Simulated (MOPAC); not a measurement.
# CH6F2Si2 (SMILES C[Si](F)(F)[SiH3]): PM3

What is the vertical ionisation energy of CH6F2Si2 at PM3? 

The calculation is run with MOPAC 23.2.5.

2 further runs of the same task are left out: 1 that didn't finish, 1 set aside as unsound or not needed.

## Step 1: The system as given

CH6F2Si2: 11 atoms, total charge 0, spin state singlet. As SMILES, `C[Si](F)(F)[SiH3]`. The shape was relaxed beforehand at PM3.

Bond lengths: C1–Si2 1.875 Å, Si2–F3 1.595 Å, Si2–F4 1.595 Å, Si2–Si5 2.455 Å, C1–H6 1.095 Å, C1–H7 1.094 Å, C1–H8 1.094 Å, Si5–H9 1.487 Å, Si5–H10 1.487 Å, Si5–H11 1.487 Å. Some angles: C1–Si2–F3 109.7°, C1–Si2–F4 109.7°, C1–Si2–Si5 109.1°, F3–Si2–F4 103.6°, F3–Si2–Si5 112.3°, F4–Si2–Si5 112.3°, Si2–C1–H6 111.0°, Si2–C1–H7 111.4°, Si2–C1–H8 111.4°, Si2–Si5–H9 109.0°.

## Step 2: Vibrational wavenumbers at PM3

The input, mol.mop:

```
PM3 THERMO(298,398,100) FORCE AUX(PRECISION=9) THREADS=1
CH6F2Si2 charge 0

C     -1.054444 +1    -1.202425 +1     0.618332 +1
Si     0.533446 +1    -0.642753 +1    -0.206786 +1
F      1.787308 +1    -1.179513 +1     0.620128 +1
F      0.684585 +1    -1.359481 +1    -1.623662 +1
Si     0.519447 +1     1.804939 +1    -0.396103 +1
H     -1.076462 +1    -2.291485 +1     0.730326 +1
H     -1.162464 +1    -0.765656 +1     1.615843 +1
H     -1.932504 +1    -0.912737 +1     0.033016 +1
H      0.399505 +1     2.393782 +1     0.963946 +1
H      1.757001 +1     2.320031 +1    -1.038727 +1
H     -0.655542 +1     2.220317 +1    -1.207086 +1
```

The run is started by

```bash
$ mopac mol.mop
```

mol.out:

```text
MOPAC v23.2.5
PM3 CALCULATION RESULTS
[...]
           Empirical Formula: C H6 Si2 F2  =    11 atoms
      MOLECULAR POINT GROUP   :   Cs
[...]
 DIPOLE           X         Y         Z       TOTAL
 POINT-CHG.    -1.094    -0.380    -0.575     1.293
 HYBRID        -0.168    -0.200    -0.302     0.399
 SUM           -1.262    -0.579    -0.877     1.642
          GRADIENT NORM =   0.01616
[...]
         ENERGY IS NOT MEANINGFULL. ZERO POINT ENERGY PRINTED
[...]
 FREQUENCY          -104.77         C  1 -- H  6         +33.9% (-99.9%)      0.0%
[...]
 FREQUENCY           -62.27         Si 5 -- H 10         +30.4% (-99.9%)      0.0%
[...]
 FREQUENCY          1914.43         Si 5 -- H  9         +35.6% ( 58.6%)     98.6%
[...]
 FREQUENCY          3123.24         C  1 -- H  6         +68.7% ( 85.4%)     99.1%
[...]
 FREQUENCY          3129.36         C  1 -- H  7         +49.1% ( 72.2%)     97.0%
[...]
 FREQUENCY          3225.81         C  1 -- H  8         +35.3% ( 57.0%)     97.5%
[...]
   TEMP. (K)   PARTITION FUNCTION   H.O.F.    ENTHALPY  HEAT CAPACITY ENTROPY
                                   KCAL/MOL   CAL/MOLE    CAL/K/MOL  CAL/K/MOL
 298.00  VIB.     0.2727D+03                  3700.4099    22.7779    23.5625
         ROT.     0.2456D+06                   888.2803     2.9808    27.6448
         INT.     0.6697D+08                  4588.6902    25.7587    51.2073
         TRA.     0.1149D+28                  1480.4672     4.9680    40.0596
         TOT.                     -187.987    6069.1574    30.7267    91.2669
 298.00  VIB.     0.2727D+03                  3700.4099    22.7779    23.5625
         ROT.     0.2456D+06                   888.2803     2.9808    27.6448
[...]
           FORCE CONSTANT IN CARTESIAN COORDINATES (Millidynes/A)
    ATOM   CHEMICAL       X               Y               Z
   NUMBER   SYMBOL  FORCE CONSTANT  FORCE CONSTANT  FORCE CONSTANT
      1       C        4.853841        7.745112        7.707141
      2      Si        4.195152        6.607097        5.675561
      3       F        0.982147        5.037692        0.318350
      4       F        0.983063        1.070738        4.284387
      5      Si        3.186999        3.089921        2.923878
      6       H        1.185121        1.952012        3.638150
      7       H        1.199749        1.507377        4.076497
      8       H        1.198856        4.929358        0.655409
      9       H        0.471307        0.569049        1.487358
     10       H        2.066591        0.240969        0.220353
[...]
 * JOB ENDED NORMALLY *
[...]
```

It took 0.2 s on 1 thread of AMD EPYC 7R43 (Zen 3), shared host.

## Step 3: The doublet cation: the energy at PM3

mol.mop, as its differences from that of step 2:

```diff
@@ -1,3 +1,3 @@
-PM3 THERMO(298,398,100) FORCE AUX(PRECISION=9) THREADS=1
-CH6F2Si2 charge 0
+PM3 DOUBLET 1SCF DISP CHARGE=1 AUX(PRECISION=6) THREADS=1
+
```

The run is started by

```bash
$ mopac mol.mop
```

mol.out (excerpt; [...] marks lines left out):

```text
MOPAC v23.2.5
PM3 CALCULATION RESULTS
[...]
           Empirical Formula: C H6 Si2 F2  =    11 atoms
      MOLECULAR POINT GROUP   :   Cs
[...]
     SCF FIELD WAS ACHIEVED
[...]
                              SUM =         25.21027 KCAL/MOL = FINAL HEAT OF FORMATION
          TOTAL ENERGY            =      -1231.19279 EV
          ELECTRONIC ENERGY       =      -3215.20349 EV
          CORE-CORE REPULSION     =       1984.01071 EV
          COSMO AREA              =        142.40 SQUARE ANGSTROMS
          COSMO VOLUME            =        138.32 CUBIC ANGSTROMS
          IONIZATION POTENTIAL    =         14.584541 EV
          ALPHA SOMO LUMO (EV)    =        -14.585 -6.760
          BETA  SOMO LUMO (EV)    =        -15.778 -9.149
          NO. OF ALPHA ELECTRONS  =         16
          NO. OF BETA  ELECTRONS  =         15
          MOLECULAR WEIGHT        =        112.2262         POINT GROUP:  Cs
[...]
                             CARTESIAN COORDINATES
   1    C       -1.054444000    -1.202425000     0.618332000
[...]
              NET ATOMIC CHARGES AND DIPOLE CONTRIBUTIONS
  ATOM NO.   TYPE          CHARGE      No. of ELECS.   s-Pop       p-Pop
    1          C          -0.324490        4.3245     1.17676     3.14773
    2         Si           1.150118        2.8499     0.94217     1.90772
    3          F          -0.252298        7.2523     1.62221     5.63008
    4          F          -0.252274        7.2523     1.62222     5.63006
    5         Si           0.750352        3.2496     0.96741     2.28224
    6          H           0.124255        0.8757     0.87574
    7          H           0.084349        0.9157     0.91565
    8          H           0.084671        0.9153     0.91533
    9          H          -0.124707        1.1247     1.12471
   10          H          -0.115359        1.1154     1.11536
   11          H          -0.124617        1.1246     1.12462
 DIPOLE           X         Y         Z       TOTAL
 POINT-CHG.    -1.871     2.966     0.682     3.572
 HYBRID        -0.006     0.118    -0.006     0.119
 SUM           -1.877     3.084     0.676     3.673
[...]
                    (S**2)  =    0.760353
[...]
 * JOB ENDED NORMALLY *
[...]
```

Run time: 0.06 s. Hardware: 1 thread of AMD EPYC 7R43 (Zen 3), shared host.

## Step 4: Results

At PM3:

| quantity | value |
| --- | --- |
| run 2, PM3: heat of formation | -188.0 kcal/mol |
| run 2, PM3: lowest harmonic wavenumber | 105i cm⁻¹ (imaginary) |
| run 2, PM3: highest harmonic wavenumber | 3226 cm⁻¹ |
| doublet cation: total energy | -45.24550 Eh |
| doublet cation: HOMO energy (over α and β) | -14.59 eV |
| doublet cation: LUMO energy (over α and β) | -9.15 eV |
| doublet cation: heat of formation | 25.2 kcal/mol |
| doublet cation: ⟨S²⟩ | 0.760 |
| vertical ionisation energy (to the doublet cation) | 9.245 eV |

**Reading.** The vertical ionisation energy comes to 9.25 eV (213 kcal/mol). 2 modes are imaginary (lowest 105i cm⁻¹): a higher-order saddle point.
